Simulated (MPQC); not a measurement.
# One shape, several levels: BH2I (SMILES BI)

We compute a comparison of 4 runs (HF/STO-3G, HF/3-21G, B3LYP/6-311G**, MP2/STO-3G) of BH2I. 

Program for the calculation: MPQC 2.3.1.

### Step 1. The system as given

The species is BH2I (4 atoms), meant as a singlet with charge 0. As SMILES, `BI`. The shape is that of a GFN2-xTB optimisation.

Bond lengths: B1–I2 2.077 Å, B1–H3 1.166 Å, B1–H4 1.166 Å. Angles: I2–B1–H3 119.3°, I2–B1–H4 119.2°, H3–B1–H4 121.5°.

### Step 2. Energy and gradient at HF/STO-3G (run 1)

Input file run.in:

```
% BH2I
molecule<Molecule>: (
    symmetry = c1
    unit = bohr
    { atoms geometry } = {
        B  [ -0.37526181 0.07322689 -0.22510418 ]
        I  [ 2.98862076 -0.68079273 1.65061908 ]
        H  [ -2.15534603 -1.14727163 0.22187274 ]
        H  [ -0.45801292 1.75483747 -1.64738765 ]
    }
)
basis<GaussianBasisSet>: (
    name = "STO-3G"
    molecule = $:molecule
    basisdir = "."
    puream = yes
)
mpqc: (
    checkpoint = no
    savestate = no
    restart = no
    do_energy = yes
    do_gradient = yes
    optimize = no
    mole<CLHF>: (
        molecule = $:molecule
        basis = $:basis
        total_charge = 0
        memory = 1000000000
        print_evals = yes
        maxiter = 120
        value_accuracy = 1e-08
    )
)
```

The basis set STO-3G is read from a file made from the Basis Set Exchange's data (not shown).

Started as:

```sh
$ mpqc run.in > run.out
```

What it wrote:

```text
MPQC: Massively Parallel Quantum Chemistry
[...]
  CLSCF::init: total charge = 0
[...]
  nbasis = 34
[...]
  iter     1 energy = -6875.9814501992 delta = 5.79168e-01
[...]
  LUMO is    31   A =   0.209939
  total scf energy = -6876.2314193082
[...]
Value of the MolecularEnergy: -6876.2314193082
  Gradient of the MolecularEnergy:
      1    0.0071060132
      2   -0.0035626460
      3    0.0010738993
      4   -0.0067196329
      5    0.0019765161
      6   -0.0031617912
      7   -0.0026279294
      8   -0.0032557101
      9    0.0036281817
     10    0.0022415491
     11    0.0048418400
     12   -0.0015402898
[...]
      symmetry = c1
[...]
```

Run time: 0.54 s. Hardware: 1 thread of Arm Neoverse V2, shared host.

### Step 3. Energy and forces at HF/3-21G (run 2)

Input file input.in:

```
molecule<Molecule>: (
  symmetry = c1
  unit = angstrom
  { atoms geometry } = {
    B  [ -0.198580 0.038750 -0.119120 ]
    I  [ 1.581510 -0.360260 0.873470 ]
    H  [ -1.140560 -0.607110 0.117410 ]
    H  [ -0.242370 0.928620 -0.871760 ]
  }
)
basis<GaussianBasisSet>: (
  name = "3-21G"
  molecule = $:molecule
  basisdir = "."
  puream = yes
)
mpqc: (
  checkpoint = no
  savestate = no
  restart = no
  do_energy = yes
  do_gradient = yes
  optimize = no
  mole<CLHF>: (
    molecule = $:molecule
    basis = $:basis
    total_charge = 0
    memory = 1000000000
    print_evals = yes
    maxiter = 120
    value_accuracy = 1e-08
  )
)
```

The basis set 3-21G is read from a file made from the Basis Set Exchange's data (not shown).

Started as:

```sh
$ mpqc -o input.out input.in
```

What it wrote:

```text
MPQC: Massively Parallel Quantum Chemistry
[...]
  CLSCF::init: total charge = 0
[...]
  nbasis = 44
[...]
  iter     1 energy = -6909.9505765935 delta = 4.27388e-01
[...]
  LUMO is    31   A =   0.056555
  total scf energy = -6912.9987372162
[...]
Value of the MolecularEnergy: -6912.9987372162
  Gradient of the MolecularEnergy:
      1    0.0251074627
      2   -0.0071886924
      3    0.0116949024
      4   -0.0283926416
      5    0.0067579643
      6   -0.0153406144
      7    0.0045488100
      8    0.0052821138
      9   -0.0014607706
     10   -0.0012636311
     11   -0.0048513856
     12    0.0051064826
[...]
      symmetry = c1
[...]
```

Wall time 1.3 s (1 thread of Arm Neoverse V2, shared host).

Run 3 isn't shown in full; the table further down has it.

### Step 4. Energy and gradient at MP2/STO-3G (run 4)

Input file mol.in:

```
% emacs should use -*- KeyVal -*- mode
molecule<Molecule>: (
    symmetry = c1
    unit = angstrom
    { atoms geometry } = {
        B  [ -0.198580     0.038750    -0.119120 ]
        I  [ 1.581510    -0.360260     0.873470 ]
        H  [ -1.140560    -0.607110     0.117410 ]
        H  [ -0.242370     0.928620    -0.871760 ]
    }
)
basis<GaussianBasisSet>: (
    name = "STO-3G"
    molecule = $:molecule
    basisdir = "."
    puream = yes
)
mpqc: (
    checkpoint = no
    savestate = no
    restart = no
    do_energy = yes
    do_gradient = yes
    optimize = no
    mole<MBPT2>: (
        molecule = $:molecule
        basis = $:basis
        memory = 1000000000
        method = mp
        nfzc = 19
        reference<CLHF>: (
            molecule = $:molecule
            basis = $:basis
            total_charge = 0
            memory = 1000000000
            print_evals = yes
            maxiter = 120
            value_accuracy = 1e-08
        )
    )
)
```

The basis set STO-3G is read from a file made from the Basis Set Exchange's data (not shown).

Started as:

```sh
$ mpqc mol.in > mol.out
```

What it wrote:

```text
MPQC: Massively Parallel Quantum Chemistry
[...]
  CLSCF::init: total charge = 0
[...]
  nbasis = 34
[...]
  iter     1 energy = -6875.9814502218 delta = 5.79168e-01
[...]
  LUMO is    31   A =   0.209939
  total scf energy = -6876.2314193075
[...]
  MP2 correlation energy [au]:         -0.044880113546
  MP2 energy [au]:                   -6876.276299421066
[...]
Value of the MolecularEnergy: -6876.2762994211
  Gradient of the MolecularEnergy:
      1   -0.0037163366
      2   -0.0008113394
      3   -0.0044873455
      4   -0.0039397518
      5    0.0013220937
      6   -0.0016536717
      7    0.0052849514
      8    0.0023459614
      9    0.0013721801
     10    0.0023711369
     11   -0.0028567157
     12    0.0047688371
[...]
        symmetry = c1
[...]
```

It took 1.6 s on 1 thread of Arm Neoverse V2, shared host.

### Step 5. The series

```
run           level  integration grid  frozen core orbitals   energy (Eh)  HOMO energy (eV)  LUMO energy (eV)  HOMO–LUMO gap (eV)  wall time
  1       HF/STO-3G                 –                     –  -6876.231419             -7.67              5.71               13.38     0.54 s
  2        HF/3-21G                 –                     –  -6912.998737             -9.94              1.54               11.48      1.3 s
  3  B3LYP/6-311G**             xfine                     –  -6945.592864             -7.37             -2.35                5.02       57 s
  4      MP2/STO-3G                 –                    19  -6876.276299             -7.67              5.71               13.38      1.6 s
```

### Step 6. Summary of results

```
                                           quantity           value
                                run 4: total energy  -6876.27630 Eh
         run 4: HOMO energy (Hartree–Fock orbitals)        -7.67 eV
         run 4: LUMO energy (Hartree–Fock orbitals)         5.71 eV
       run 4: HOMO–LUMO gap (Hartree–Fock orbitals)        13.38 eV
run 4: correlation energy (19 core orbitals frozen)       -44.9 mEh
                    run 4: largest force on an atom      0.311 eV/Å
```

In words: Over runs 1, 2, 3 the HOMO–LUMO gap runs from 5.02 eV (B3LYP/6-311G**) to 13.38 eV (HF/STO-3G). The two ends differ in method and basis. In runs 1, 4 the basis is minimal, so the values are rough. In runs 1, 2, 3, 4 relativity is left out where basis or elements ask for it. All runs together took 60 s, the longest 57 s.
